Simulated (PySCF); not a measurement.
# InHF (SMILES [F][InH]) at UMP2/STO-3G

What is the energy change on altering one bond length of InHF at UMP2/STO-3G? The job is set up through a Python script.

The results are computed with PySCF 2.14.0.

16 further runs of the same task are left out: 6 that didn't finish, 10 set aside as unsound or not needed.

### Step 1. The structure to begin with

InHF: 3 atoms, total charge 0, spin state doublet. As SMILES, `[F][InH]`. Geometry: relaxed at PBE0-D4/def2-TZVP.

Bond lengths: F1–In2 1.970 Å, In2–H3 1.779 Å. Angles: F1–In2–H3 113.8°.

### Step 2. The energy at UMP2/STO-3G

Input file input.py:

```python
# [F][InH]
from pyscf import gto, mp

mol = gto.Mole()
mol.atom = '''
F      2.056778     1.869884     1.312037
In    -0.987382     0.671042    -0.462605
H     -1.090183    -2.663380    -0.874565
'''
mol.verbose = 3
mol.unit = 'bohr'
mol.spin = 1
mol.max_memory = 1860
mol.charge = 0
mol.basis = 'sto-3g'
mol.build()

mf = mol.UHF()
mf.conv_tol = 1e-10
mf.kernel()
if not mf.converged:
    mf = mf.newton().run(mf.mo_coeff, mf.mo_occ)

pt = mp.MP2(mf, frozen=19).run()
e_final = pt.e_tot
print('E = %.10f Eh' % e_final)
```

Started as:

```console
$ OMP_NUM_THREADS=1 python input.py
```

The log of the run:

```text
converged SCF energy = -5781.4357726532  <S^2> = 0.75870417  2S+1 = 2.0086853
E(UMP2) = -5781.47809466156  E_corr = -0.0423220083626328
E(SCS-UMP2) = -5781.48090952721  E_corr = -0.0451368740050203
E = -5781.4780946616 Eh
```

Wall time 1.2 s (1 thread of Arm Neoverse N1, shared host); peak memory 0.12 GiB.

### Step 3. The distorted shape at the same level

Input file job.py:

```python
from pyscf import gto, scf, mp

mol = gto.M(
    atom='F 1.410552 1.116369 0.882104; In -0.522500 0.355100 -0.244800; H -0.576900 -1.409400 -0.462800',
    spin=1,
    max_memory=1860,
    basis='sto-3g',
    verbose=3,
)

calc0 = scf.UHF(mol)
calc0.conv_tol = 1e-10
calc0.kernel()
if not calc0.converged:
    calc0 = calc0.newton().run(calc0.mo_coeff, calc0.mo_occ)

pt = mp.MP2(calc0, frozen=19).run()
e_final = pt.e_tot
print('E(%s) = %.9f' % ('MP2', e_final))
```

Started as:

```console
$ OMP_NUM_THREADS=1 python job.py
```

The log of the run:

```text
converged SCF energy = -5781.37145793575  <S^2> = 0.84374139  2S+1 = 2.0916418
E(UMP2) = -5781.41368539116  E_corr = -0.0422274554120875
E(SCS-UMP2) = -5781.41972967436  E_corr = -0.0482717386166735
E(MP2) = -5781.413685391
```

It took 1.2 s on 1 thread of Arm Neoverse N1, shared host; peak memory 0.12 GiB.

### Step 4. Results

At UMP2/STO-3G, 19 core orbitals frozen:

| quantity | value |
| --- | --- |
| first shape: total energy | -5781.47809 Eh |
| first shape: dipole moment (Hartree–Fock density) | 2.07 D |
| first shape: HOMO energy (Hartree–Fock orbitals) (highest over α and β) | -4.89 eV |
| first shape: LUMO energy (Hartree–Fock orbitals) (lowest over α and β) | 5.29 eV |
| first shape: correlation energy (19 core orbitals frozen) | -42.3 mEh |
| first shape: ⟨S²⟩ of the reference determinant | 0.759 |
| distorted shape: total energy | -5781.41369 Eh |
| distorted shape: dipole moment (Hartree–Fock density) | 2.64 D |
| distorted shape: HOMO energy (Hartree–Fock orbitals) (highest over α and β) | -4.29 eV |
| distorted shape: LUMO energy (Hartree–Fock orbitals) (lowest over α and β) | 4.76 eV |
| distorted shape: correlation energy (19 core orbitals frozen) | -42.2 mEh |
| distorted shape: ⟨S²⟩ of the reference determinant | 0.844 |
| energy change with the F1–In2 bond stretched from 1.970 to 2.364 Å | 1.753 eV |

With the F1–In2 bond stretched from 1.970 to 2.364 Å the energy rises by 1.75 eV (40 kcal/mol). The first shape isn't relaxed at this level, so the change isn't measured from a minimum. The minimal basis adds a large error of its own. Mulliken charges (first shape) of the mean-field density run from -0.35 on F1 to +0.55 on In2. Relativity is left out (first shape) although the molecule holds a heavy atom. Relativity is left out (distorted shape) although the molecule holds a heavy atom.
